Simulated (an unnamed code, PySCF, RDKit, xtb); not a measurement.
# Isomers of GaSi2H6O2F, a sample narrowed down, part 2 of 2

Which of a sample of isomers of GaSi2H6O2F is the most stable in the gas at 298.15 K, and what are its properties? The sample is small against all isomers, and the most stable one of this formula need not be in it.

xtb, the unnamed code and PySCF; isolated molecules.

## Step 11: c175c at CCSD(T)/def2-SVP

Input file input.yaml:

```yaml
crystal:
  periodic: [false, false, false]
  atoms:
    - {symbol: F, position_ang: [-0.082957, -1.993262, 2.335725]}
    - {symbol: Ga, position_ang: [-0.096359, -0.269337, 2.158234]}
    - {symbol: O, position_ang: [1.319793, 0.508922, 1.469622]}
    - {symbol: O, position_ang: [-1.525635, 0.610782, 2.675950]}
    - {symbol: Si, position_ang: [1.850034, 2.037114, 1.085387]}
    - {symbol: Si, position_ang: [-2.085647, 2.175223, 2.730339]}
    - {symbol: H, position_ang: [1.399063, 3.024959, 2.115996]}
    - {symbol: H, position_ang: [1.310238, 2.456245, -0.242915]}
    - {symbol: H, position_ang: [3.339143, 2.023203, 1.036543]}
    - {symbol: H, position_ang: [-3.574491, 2.144027, 2.779076]}
    - {symbol: H, position_ang: [-1.560450, 2.873633, 3.941829]}
    - {symbol: H, position_ang: [-1.647642, 2.933156, 1.515829]}
basis:
  gaussian: {orbitals: def2-SVP}
correlation: {method: ccsd_t, frozen_orbitals: {O: 1, H: 0, F: 1, Si: 5, Ga: 9}}
```

Command:

```console
$ dft run input.yaml --threads 2 --pin off --max-ram 6090MiB --events-out events.jsonl --progress --plain --runs-dir runs
```

Standard output, shortened:

```text
Warning: RAYON_NUM_THREADS=2 ignored (pool sized by the plan → 2); use --threads N
Functional definition: HF
  name "HF"
[...]
1336 factors; integrals over basis functions are off by at most 1.2e-3 eV
[...]
mean field -74921.81367733 eV, -2753.3258688127 hartree, gradient 1.3e-6 eV, S^2 0.000000; 0 other end points of the search recorded, 0 dependent functions left out
22 core orbitals not correlated: weight in the atoms' cores, before any rotation towards them, 1.000 or more for the frozen orbitals, at most 0.000 for the correlated occupied ones
reference -74921.81367733 eV, -2753.3258688127 hartree; 23, 23 occupied and 95, 95 virtual orbitals, 1336 factors
second order -26.13484412 eV of doubles, -0.00000000 eV of singles
cycle   1  -26.05706344 eV  change    7.8e-2 eV  update   1.4e-1
[...]
cycle   9  -27.06672540 eV  change   -1.8e-5 eV  update   2.8e-5
perturbative correction -0.63970475 eV, -0.0235087160 hartree
Total energy: -74949.52010748 eV, -2754.3440613407 hartree
```

Wall time 13 s (2 threads of Intel Xeon 6975P-C (Granite Rapids), shared host); peak memory 1 GiB.

## Step 12: The ranking

Energies in kcal/mol from c928b; G adds the thermal terms to the CCSD(T)/def2-SVP + MP2/def2-TZVPP - MP2/def2-SVP energy.

| label | SMILES | spin | PBE0-D4/def2-SVP | HF/def2-SVP | MP2/def2-SVP | CCSD(T)/def2-SVP + MP2/def2-TZVPP - MP2/def2-SVP | G | share at equilibrium | T1 |
| --- | --- | --- | --- | --- | --- | --- | --- | --- | --- |
| c928b | F[Si@H](O[SiH3])[O][GaH2] | singlet | 0.0 | 0.0 | 0.0 | 0.0 | 0.0 | 97.4 % | 0.013 |
| c987d | [O]1[SiH2][O][GaH2][F][SiH2]1 ‡ | singlet | -2.5 | -5.3 | -4.5 | 0.4 | 2.2 | 2.4 % | 0.013 |
| c928c | [F][SiH]1([O][SiH3])[O][GaH2]1 ‡ | singlet | 0.7 | 0.7 | -1.2 | 2.1 | 3.6 | 0.2 % | 0.013 |
| c175c | [F][Ga]([O][SiH3])[O][SiH3] | singlet | 31.5 | 26.2 | 25.2 | 35.5 | 35.4 | < 0.1 % | 0.014 |

‡ marks the bonded skeleton alone, with all bonds drawn single: no Lewis structure was assigned that passes a check against the bond lengths.

Lowest found: c928b, `F[Si@H](O[SiH3])[O][GaH2]`, a singlet. Bond lengths: Ga2–O4 1.820 Å, F1–Si5 1.616 Å, O3–Si5 1.666 Å, O4–Si5 1.617 Å, O3–Si6 1.646 Å, Si5–H7 1.473 Å, Si6–H8 1.528 Å, Si6–H9 1.486 Å, Si6–H10 1.486 Å, Ga2–H11 1.561 Å, Ga2–H12 1.559 Å. Some angles: Ga2–O4–Si5 135.9°, F1–Si5–O3 106.2°, F1–Si5–O4 111.3°, O3–Si5–O4 108.4°, Si5–O3–Si6 135.0°, O4–Ga2–H11 115.0°, O4–Ga2–H12 113.4°, F1–Si5–H7 107.7°, O3–Si5–H7 109.5°, O4–Si5–H7 113.5°.

```xyz
12

F    -1.0093   -0.5146    0.2565
Ga   -0.9948    3.2989    1.4507
O     0.6042    0.2286    2.1890
O    -0.2160    2.0289    0.4059
Si    0.2187    0.4822    0.5878
Si    0.3487    1.0520    3.5917
H     1.3565    0.0882   -0.2598
H    -0.2023    2.4355    3.2490
H     1.6219    1.2781    4.3242
H    -0.6725    0.3947    4.4487
H    -2.4744    3.0051    1.8530
H    -0.1542    4.6065    1.5646
```

## Step 13: Density, orbitals and dipole (PBE0/def2-SVPD)

Input file input.yaml:

```yaml
crystal:
  periodic: [false, false, false]
  atoms:
    - symbol: F
      position_ang: [-1.009275, -0.514621, 0.256486]
    - symbol: Ga
      position_ang: [-0.994830, 3.298871, 1.450730]
    - symbol: O
      position_ang: [0.604237, 0.228571, 2.189042]
    - symbol: O
      position_ang: [-0.215978, 2.028876, 0.405860]
    - symbol: Si
      position_ang: [0.218685, 0.482210, 0.587830]
    - symbol: Si
      position_ang: [0.348694, 1.051977, 3.591714]
    - symbol: H
      position_ang: [1.356528, 0.088242, -0.259800]
    - symbol: H
      position_ang: [-0.202255, 2.435531, 3.248974]
    - symbol: H
      position_ang: [1.621900, 1.278108, 4.324221]
    - symbol: H
      position_ang: [-0.672494, 0.394663, 4.448699]
    - symbol: H
      position_ang: [-2.474405, 3.005068, 1.852957]
    - symbol: H
      position_ang: [-0.154239, 4.606507, 1.564570]
basis:
  gaussian:
    orbitals: def2-SVPD
hamiltonian:
  xc: {name: PBE0}
output:
  forces: true
  orbitals: {seedname: orbitals}
```

Command:

```console
$ dft run input.yaml --threads 2 --pin off --max-ram 6090MiB --events-out events.jsonl --progress --plain --runs-dir runs
```

Standard output, shortened:

```text
Warning: RAYON_NUM_THREADS=2 ignored (pool sized by the plan → 2); use --threads N
[... 2 set-up lines as earlier in the session ...]
[...]
1960 factors; integrals over basis functions are off by at most 1.3e-3 eV
[...]
mean field -75010.51426843 eV, -2756.5855554121 hartree, gradient 2.9e-5 eV, S^2 0.000000; 0 other end points of the search recorded, 0 dependent functions left out
[...]
Atom 7 at    -0.202255     2.435531     3.248974 Å, force     0.004628    -0.017719    -0.012543 eV/Å
Atom 8 at     1.621900     1.278108     4.324221 Å, force     0.011992    -0.021945    -0.021727 eV/Å
Atom 9 at    -0.672494     0.394663     4.448699 Å, force     0.007273    -0.023315    -0.021315 eV/Å
Atom 10 at    -2.474405     3.005068     1.852957 Å, force     0.030143     0.011293    -0.011050 eV/Å
Atom 11 at    -0.154239     4.606507     1.564570 Å, force    -0.021397    -0.023072    -0.008600 eV/Å
Dipole moment:     0.150202     0.286370     0.446393 e Å
```

It took 6.6 s on 2 threads of Intel Xeon 6975P-C (Granite Rapids), shared host; peak memory 0.76 GiB.

## Step 14: Electronic excitations (TD-CAM-B3LYP/def2-SVPD)

An in-house driver calls PySCF's response routines at TD-CAM-B3LYP/def2-SVPD; it has no typed input.

Standard output:

```text
coarse grid: 50736 points
cycle   1  E = -2757.1561284227  dE = -3.051e-02  |g| = 1.196e+00  |ddm| = 5.621e+00
cycle   2  E = -2756.8977758053  dE =  2.584e-01  |g| = 1.704e+00  |ddm| = 4.509e+00
cycle   3  E = -2757.4059590620  dE = -5.082e-01  |g| = 1.362e-01  |ddm| = 2.224e+00
cycle   4  E = -2757.4085967754  dE = -2.638e-03  |g| = 7.636e-02  |ddm| = 2.927e-01
cycle   5  E = -2757.4095242779  dE = -9.275e-04  |g| = 1.265e-02  |ddm| = 8.542e-02
cycle   6  E = -2757.4095539160  dE = -2.964e-05  |g| = 4.875e-03  |ddm| = 4.102e-02
cycle   7  E = -2757.4095577882  dE = -3.872e-06  |g| = 1.179e-03  |ddm| = 8.356e-03
final grid: 103400 points
cycle   8  E = -2757.4095135312  dE = -3.546e-09  |g| = 1.540e-03  |ddm| = 5.133e-03
cycle   9  E = -2757.4095131893  dE =  3.419e-07  |g| = 2.122e-03  |ddm| = 3.691e-03
cycle  10  E = -2757.4095139110  dE = -7.217e-07  |g| = 1.053e-04  |ddm| = 2.065e-03
cycle  11  E = -2757.4095139129  dE = -1.938e-09  |g| = 3.127e-05  |ddm| = 1.828e-04
cycle  12  E = -2757.4095139132  dE = -2.501e-10  |g| = 1.124e-05  |ddm| = 8.086e-05
converged SCF energy = -2757.4095139132

Static polarisability (au): isotropic 83.249, principal 76.666 83.528 89.552

Singlet excitations
state   eV       nm        f      main configurations
  1   6.0676    204.3   0.00239   H->L 0.95
  2   7.3350    169.0   0.01545   H->L+1 0.71
  3   7.5613    164.0   0.06093   H-1->L 0.73, H-2->L 0.08
  4   7.6528    162.0   0.04059   H-2->L 0.46, H-3->L 0.19, H-1->L+1 0.11
  5   7.7383    160.2   0.01930   H-3->L 0.59, H-1->L+1 0.14
  6   7.9803    155.4   0.15776   H-4->L 0.45, H-2->L+1 0.10, H->L+2 0.09
  7   7.9940    155.1   0.17947   H->L+2 0.74
  8   8.0947    153.2   0.01328   H-1->L+1 0.23, H-2->L 0.19, H-1->L 0.12

Triplet excitations (Tamm-Dancoff, eV): 5.6681 6.6930 6.9730
```

The roots found:

| excited state | energy (eV) | strength |
| --- | --- | --- |
| 1 | 6.068 | 0.0024 |
| 2 | 7.335 | 0.0155 |
| 3 | 7.561 | 0.0609 |
| 4 | 7.653 | 0.0406 |
| 5 | 7.738 | 0.0193 |
| 6 | 7.980 | 0.1578 |
| 7 | 7.994 | 0.1795 |
| 8 | 8.095 | 0.0133 |

## Step 15: NMR shieldings (GIAO PBE0/pcSseg-1)

An in-house driver calls PySCF's response routines at GIAO PBE0/pcSseg-1; it has no typed input.

Standard output:

```text
coarse grid: 50736 points
cycle   1  E = -2756.6598011209  dE = -1.862e-02  |g| = 1.483e+00  |ddm| = 3.357e+00
cycle   2  E = -2756.0203009184  dE =  6.395e-01  |g| = 2.353e+00  |ddm| = 2.412e+00
cycle   3  E = -2756.9242594048  dE = -9.040e-01  |g| = 3.472e-01  |ddm| = 1.841e+00
cycle   4  E = -2756.9443907319  dE = -2.013e-02  |g| = 1.215e-01  |ddm| = 2.865e-01
cycle   5  E = -2756.9462241637  dE = -1.833e-03  |g| = 3.413e-02  |ddm| = 9.217e-02
cycle   6  E = -2756.9464120462  dE = -1.879e-04  |g| = 1.118e-02  |ddm| = 3.053e-02
cycle   7  E = -2756.9464307567  dE = -1.871e-05  |g| = 2.613e-03  |ddm| = 7.857e-03
cycle   8  E = -2756.9464318121  dE = -1.055e-06  |g| = 8.667e-04  |ddm| = 2.132e-03
final grid: 103400 points
cycle   9  E = -2756.9463954764  dE =  8.092e-08  |g| = 1.284e-03  |ddm| = 1.728e-03
cycle  10  E = -2756.9463951639  dE =  3.125e-07  |g| = 1.958e-03  |ddm| = 1.914e-03
cycle  11  E = -2756.9463957033  dE = -5.393e-07  |g| = 1.209e-04  |ddm| = 1.162e-03
cycle  12  E = -2756.9463957055  dE = -2.200e-09  |g| = 1.613e-05  |ddm| = 7.603e-05
cycle  13  E = -2756.9463957055  dE = -5.730e-11  |g| = 4.699e-06  |ddm| = 1.722e-05
converged SCF energy = -2756.9463957055

GIAO shielding tensors (ppm)
atom      isotropic    diamagn.    paramagn.     s11        s22        s33       span
  0 F      306.977     474.025    -167.048    252.357    270.451    398.125    145.768
  1 Ga    1441.368    2638.565   -1197.197   1289.251   1323.726   1711.128    421.877
  2 O      274.921     400.801    -125.880    226.119    279.016    319.628     93.509
  3 O      226.328     402.279    -175.951    169.731    199.804    309.449    139.718
  4 Si     412.900     879.631    -466.731    389.479    402.378    446.842     57.363
  5 Si     392.171     877.453    -485.283    339.160    387.823    449.529    110.369
  6 H       26.703      30.319      -3.616     23.174     23.303     33.632     10.458
  7 H       27.091      28.513      -1.421     21.513     28.827     30.934      9.421
  8 H       26.221      26.430      -0.208     22.955     23.839     31.871      8.916
  9 H       26.184      26.980      -0.797     23.043     23.816     31.692      8.649
 10 H       26.041      27.778      -1.737     20.181     20.897     37.046     16.865
 11 H       26.124      27.197      -1.073     20.215     20.657     37.500     17.285
```

Isotropic shieldings, averaged over atoms that the bond graph makes equivalent (absolute, not shifts):

| atoms | shielding (ppm) |
| --- | --- |
| F1 | 307.0 |
| Ga2 | 1441.4 |
| O3 | 274.9 |
| O4 | 226.3 |
| Si5 | 412.9 |
| Si6 | 392.2 |
| H7 | 26.70 |
| H8, H9, H10 | 26.50 |
| H11, H12 | 26.08 |

## Step 16: The cation at the same geometry (PBE0/def2-SVPD)

Input file input.yaml:

```yaml
crystal:
  periodic: [false, false, false]
  atoms:
    - {symbol: F, position_ang: [-1.009275, -0.514621, 0.256486]}
    - {symbol: Ga, position_ang: [-0.994830, 3.298871, 1.450730]}
    - {symbol: O, position_ang: [0.604237, 0.228571, 2.189042]}
    - {symbol: O, position_ang: [-0.215978, 2.028876, 0.405860]}
    - {symbol: Si, position_ang: [0.218685, 0.482210, 0.587830]}
    - {symbol: Si, position_ang: [0.348694, 1.051977, 3.591714]}
    - {symbol: H, position_ang: [1.356528, 0.088242, -0.259800]}
    - {symbol: H, position_ang: [-0.202255, 2.435531, 3.248974]}
    - {symbol: H, position_ang: [1.621900, 1.278108, 4.324221]}
    - {symbol: H, position_ang: [-0.672494, 0.394663, 4.448699]}
    - {symbol: H, position_ang: [-2.474405, 3.005068, 1.852957]}
    - {symbol: H, position_ang: [-0.154239, 4.606507, 1.564570]}
basis:
  gaussian: {orbitals: def2-SVPD}
total_charge: 1
hamiltonian: {xc: pbe0}
magnetization: {spin_polarized: true, initial_magnetization: 1}
```

Command:

```console
$ dft run input.yaml --threads 2 --pin off --max-ram 6090MiB --events-out events.jsonl --progress --plain --runs-dir runs
```

Standard output, shortened:

```text
Warning: RAYON_NUM_THREADS=2 ignored (pool sized by the plan → 2); use --threads N
[... 2 set-up lines as earlier in the session ...]
[...]
1879 factors; their error is unknown
[...]
mean field -75000.01737529 eV, -2756.1998017042 hartree, gradient 2.4e-5 eV, S^2 0.762221; 7 other end points of the search recorded, 0 dependent functions left out
reference -75000.01742286 eV, -2756.1998034522 hartree; 45, 44 occupied and 158, 159 virtual orbitals, 1879 factors
Total energy: -75000.01742286 eV, -2756.1998034522 hartree
```

Wall time 22 s (2 threads of Intel Xeon 6975P-C (Granite Rapids), shared host); peak memory 1.1 GiB.

Difference from the parent: 10.50 eV.

## Step 17: The anion at the same geometry (PBE0/def2-SVPD)

Input file input.yaml:

```yaml
crystal:
  periodic: [false, false, false]
  atoms:
    - symbol: F
      position_ang: [-1.009275, -0.514621, 0.256486]
    - symbol: Ga
      position_ang: [-0.994830, 3.298871, 1.450730]
    - symbol: O
      position_ang: [0.604237, 0.228571, 2.189042]
    - symbol: O
      position_ang: [-0.215978, 2.028876, 0.405860]
    - symbol: Si
      position_ang: [0.218685, 0.482210, 0.587830]
    - symbol: Si
      position_ang: [0.348694, 1.051977, 3.591714]
    - symbol: H
      position_ang: [1.356528, 0.088242, -0.259800]
    - symbol: H
      position_ang: [-0.202255, 2.435531, 3.248974]
    - symbol: H
      position_ang: [1.621900, 1.278108, 4.324221]
    - symbol: H
      position_ang: [-0.672494, 0.394663, 4.448699]
    - symbol: H
      position_ang: [-2.474405, 3.005068, 1.852957]
    - symbol: H
      position_ang: [-0.154239, 4.606507, 1.564570]
basis:
  gaussian:
    orbitals: def2-SVPD
total_charge: -1
magnetization:
  spin_polarized: true
  initial_magnetization: 1
hamiltonian:
  xc: {name: PBE0}
scf:
  lower_state_search: "off"
```

Command:

```console
$ dft run input.yaml --threads 2 --pin off --max-ram 6090MiB --events-out events.jsonl --progress --plain --runs-dir runs
```

Standard output, shortened:

```text
Warning: RAYON_NUM_THREADS=2 ignored (pool sized by the plan → 2); use --threads N
[... 2 set-up lines as earlier in the session ...]
[...]
1879 factors; their error is unknown
[...]
mean field -75010.31804671 eV, -2756.5783443969 hartree, gradient 2.9e-6 eV, S^2 0.754092; 0 other end points of the search recorded, 0 dependent functions left out
reference -75010.31810519 eV, -2756.5783465459 hartree; 46, 45 occupied and 157, 158 virtual orbitals, 1879 factors
Total energy: -75010.31810519 eV, -2756.5783465459 hartree
Checks for a lower state left out: stability, starts, cluster_reference, orbital_swaps, neighbouring_geometries, increment
```

It took 7.5 s on 2 threads of Intel Xeon 6975P-C (Granite Rapids), shared host; peak memory 0.92 GiB.

Parent less the species with the added electron: -0.20 eV. In this basis the extra electron isn't bound at this geometry, so the number hangs on the basis; a diffuse state bound by the dipole can't be described by it.

## Step 18: The triplet at the same geometry (PBE0/def2-SVPD)

Input file input.yaml:

```yaml
crystal:
  periodic: [false, false, false]
  atoms:
    - {symbol: F, position_ang: [-1.009275, -0.514621, 0.256486]}
    - {symbol: Ga, position_ang: [-0.994830, 3.298871, 1.450730]}
    - {symbol: O, position_ang: [0.604237, 0.228571, 2.189042]}
    - {symbol: O, position_ang: [-0.215978, 2.028876, 0.405860]}
    - {symbol: Si, position_ang: [0.218685, 0.482210, 0.587830]}
    - {symbol: Si, position_ang: [0.348694, 1.051977, 3.591714]}
    - {symbol: H, position_ang: [1.356528, 0.088242, -0.259800]}
    - {symbol: H, position_ang: [-0.202255, 2.435531, 3.248974]}
    - {symbol: H, position_ang: [1.621900, 1.278108, 4.324221]}
    - {symbol: H, position_ang: [-0.672494, 0.394663, 4.448699]}
    - {symbol: H, position_ang: [-2.474405, 3.005068, 1.852957]}
    - {symbol: H, position_ang: [-0.154239, 4.606507, 1.564570]}
basis:
  gaussian:
    orbitals: def2-SVPD
magnetization:
  spin_polarized: true
  initial_magnetization: 2
hamiltonian:
  xc: {name: PBE0}
```

Command:

```console
$ dft run input.yaml --threads 2 --pin off --max-ram 6090MiB --events-out events.jsonl --progress --plain --runs-dir runs
```

Standard output, shortened:

```text
Warning: RAYON_NUM_THREADS=2 ignored (pool sized by the plan → 2); use --threads N
[... 2 set-up lines as earlier in the session ...]
[...]
1879 factors; their error is unknown
[...]
mean field -75004.90162437 eV, -2756.3792945473 hartree, gradient 5.1e-5 eV, S^2 2.010001; 4 other end points of the search recorded, 0 dependent functions left out
reference -75004.90167907 eV, -2756.3792965576 hartree; 46, 44 occupied and 157, 159 virtual orbitals, 1879 factors
Total energy: -75004.90167907 eV, -2756.3792965576 hartree
```

Run time: 16 s. Hardware: 2 threads of Intel Xeon 6975P-C (Granite Rapids), shared host; peak memory 1.1 GiB.

It lies 5.61 eV above the singlet.

## Step 19: Summary of results

This closing draws on all 2 parts.

| quantity | value |
| --- | --- |
| lowest structure found | F[Si@H](O[SiH3])[O][GaH2], singlet |
| next finalist | [O]1[SiH2][O][GaH2][F][SiH2]1 ‡, singlet, 2.2 kcal/mol higher in G |
| share at equilibrium, among the finalists | 97.4 % |
| funnel | 75 starts, 68 minima at GFN2-xTB from these starts (71 with those found later), 14 screening runs, 5 relaxed, 4 ranked |
| dipole moment (PBE0/def2-SVPD) | 2.65 D |
| HOMO energy (PBE0/def2-SVPD) | -8.51 eV |
| LUMO energy (PBE0/def2-SVPD) | -1.27 eV |
| HOMO–LUMO gap (PBE0/def2-SVPD) | 7.25 eV |
| lowest excitation (TD-CAM-B3LYP/def2-SVPD) | 6.07 eV (f = 0.002) |
| strongest of the states computed, same level | 7.99 eV (f = 0.179) |
| lowest triplet excitation, same level, Tamm-Dancoff | 5.67 eV |
| vertical ionisation energy | 10.50 eV |
| vertical electron affinity | -0.20 eV (unbound: the value depends on the basis) |
| vertical triplet less singlet | +5.61 eV |

In words: The search ends on `F[Si@H](O[SiH3])[O][GaH2]`. The margin, 2.2 kcal/mol, is modest. With 5 minima in the window unscreened, the next finalist need not be the second lowest, and margin and share hold for the finalists alone. PBE0-D4/def2-SVP, HF/def2-SVP and MP2/def2-SVP favour the singlet [O]1[SiH2][O][GaH2][F][SiH2]1 ‡. 5 minima inside the window were never screened. Lowest found is not proven lowest: the search is finite, and each finalist counts with one conformer.

‡ marks the bonded skeleton alone, with all bonds drawn single: no Lewis structure was assigned that passes a check against the bond lengths.
